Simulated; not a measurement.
**FeBrO (element-swapped structure): how the settings move a relaxation**

Aim: see which settings change the result for FeBrO (element-swapped structure), by how much, and at what cost.

Method: reference: DFT PBE, plane waves, PAW, scalar-relativistic, no spin polarisation.

### Step 1. The structure to begin with

It takes space group Pmmn (No. 59, orthorhombic). Conventional cell: a = 3.424 Å, b = 3.891 Å, c = 7.937 Å, α = 90.00°, β = 90.00°, γ = 90.00°. Fe (site symmetry mm2) is surrounded by 4 O at 1.95 to 2.23 Å and 2 Br at 2.38 Å. Br (site symmetry mm2) has 2 Fe at 2.38 Å as nearest neighbours. O (site symmetry mm2) is surrounded by 4 Fe at 1.95 to 2.23 Å.

As a file:

```cif
data_structure
_symmetry_space_group_name_H-M 'Pmmn:1'
_symmetry_Int_Tables_number 59
_cell_length_a 3.4237
_cell_length_b 3.8906
_cell_length_c 7.9368
_cell_angle_alpha 90.000
_cell_angle_beta 90.000
_cell_angle_gamma 90.000
_cell_volume 105.72
loop_
_atom_site_label
_atom_site_type_symbol
_atom_site_symmetry_multiplicity
_atom_site_Wyckoff_symbol
_atom_site_fract_x
_atom_site_fract_y
_atom_site_fract_z
_atom_site_occupancy
Fe1 Fe 2 b 0.50000 0.00000 0.09700 1
Br1 Br 2 a 0.00000 0.00000 0.30500 1
O1 O 2 a 0.00000 0.00000 0.91700 1
```

### Step 2. The reference run

File input.yaml:

```yaml
crystal:
  lattice:
    - [3.8906, 0.0, 0.0]
    - [0.0, 7.936825, 0.0]
    - [0.0, 0.0, 3.423728]
  atoms:
    - { symbol: Fe, position: [0.0, 0.097, 0.5] }
    - { symbol: Fe, position: [0.5, 0.903, 0.0] }
    - { symbol: Br, position: [0.0, 0.305, 0.0] }
    - { symbol: Br, position: [0.5, 0.695, 0.5] }
    - { symbol: O, position: [0.0, 0.917, 0.0] }
    - { symbol: O, position: [0.5, 0.083, 0.5] }
  symmetry: { tolerance: 0.0003 }
kpoints:
  mp_grid: { grid: [5, 3, 5], shift: [0, 0, 0] }
magnetization:
  spin_polarized: false
scf:
  occupations: { method: fermi_dirac, width: 0.0296 }
hamiltonian:
  pseudopotentials: { kind: paw }
  xc: pbe
basis:
  ecutwfc: 420
output:
  forces: true
  stress: true
  eigenvalues: true
relax:
  max_steps: 40
  cell: {}
```

Launch:

```sh
dft run input.yaml --threads 1 --pin off --max-ram 2560MiB --backend cpu --events-out ev --progress --plain --runs-dir out
```

### Step 3. Variant: occupations.method cold, occupations.width 0.1, preconditioner kerker

input.yaml: that of step 2 with these lines changed.

```diff
@@ -18,3 +18,4 @@
 scf:
-  occupations: { method: fermi_dirac, width: 0.0296 }
+  occupations: { method: cold, width: 0.1 }
+  mixing: { preconditioner: kerker }
 hamiltonian:
```

### Step 4. Changed: f_tol 0.1, max_displacement 0.5

input.yaml: that of step 2 with these lines changed.

```diff
@@ -31 +31,3 @@
   cell: {}
+  f_tol: 0.1
+  max_displacement: 0.5
```

### Step 5. Changing settings: symmetry.detect false, mp_grid.grid [6, 4, 6], ecutrho_ratio 12, tolerance left out

input.yaml: that of step 2 with these lines changed.

```diff
@@ -12,5 +12,5 @@
     - { symbol: O, position: [0.5, 0.083, 0.5] }
-  symmetry: { tolerance: 0.0003 }
+  symmetry: { detect: false }
 kpoints:
-  mp_grid: { grid: [5, 3, 5], shift: [0, 0, 0] }
+  mp_grid: { grid: [6, 4, 6], shift: [0, 0, 0] }
 magnetization:
@@ -24,2 +24,3 @@
   ecutwfc: 420
+  ecutrho_ratio: 12
 output:
```

### Step 6. Changing settings: dr2_threshold 1.0e-05, f_tol 0.005, max_displacement 0.05

input.yaml: that of step 2 with these lines changed.

```diff
@@ -19,2 +19,3 @@
   occupations: { method: fermi_dirac, width: 0.0296 }
+  convergence: { dr2_threshold: 1.0e-05 }
 hamiltonian:
@@ -31 +32,3 @@
   cell: {}
+  f_tol: 0.005
+  max_displacement: 0.05
```

Q: Predict the outcome of this session. Wanted: for each run, ending; energy change; pressure; gap; force.

**Answer**, as computed:

```csv
run,ending,energy change,pressure (GPa),gap (eV),force (eV/Å),cycles,time
reference,converged,0,0.0,0.00,0.00,172,93 s
"1: occupations.method cold, occupations.width 0.1, preconditioner kerker",converged,-0.4 meV/atom (σ→0),0.0,0.00,0.00,232,1.7 min
"2: f_tol 0.1, max_displacement 0.5",converged,0.0 meV/atom,0.0,0.00,0.01,166,85 s
"3: symmetry.detect false, mp_grid.grid [6, 4, 6], ecutrho_ratio 12, tolerance left out",converged,+0.8 meV/atom,0.0,0.00,0.00,148,9 min
"4: dr2_threshold 1.0e-05, f_tol 0.005, max_displacement 0.05",converged,0.0 meV/atom,0.0,0.00,0.00,136,1.7 min
```

**Reading.** Of the variants the dearest is «symmetry.detect false, mp_grid.grid [6, 4, 6], ecutrho_ratio 12, tolerance left out» (9 min), the cheapest «f_tol 0.1, max_displacement 0.5» (85 s), on a shared host. The reference has no spin polarisation; with Fe present, a magnetic state may lie lower.

The reference is no final answer either: its mesh is coarse for a cell with so small a gap or none.

Timing: 5 timed runs behind this (inputs of 6 atoms) needed 85 s to 9 min of wall time each (median 1.7 min), on one thread of Arm Neoverse V2. The machines were shared, and the program was a development build.
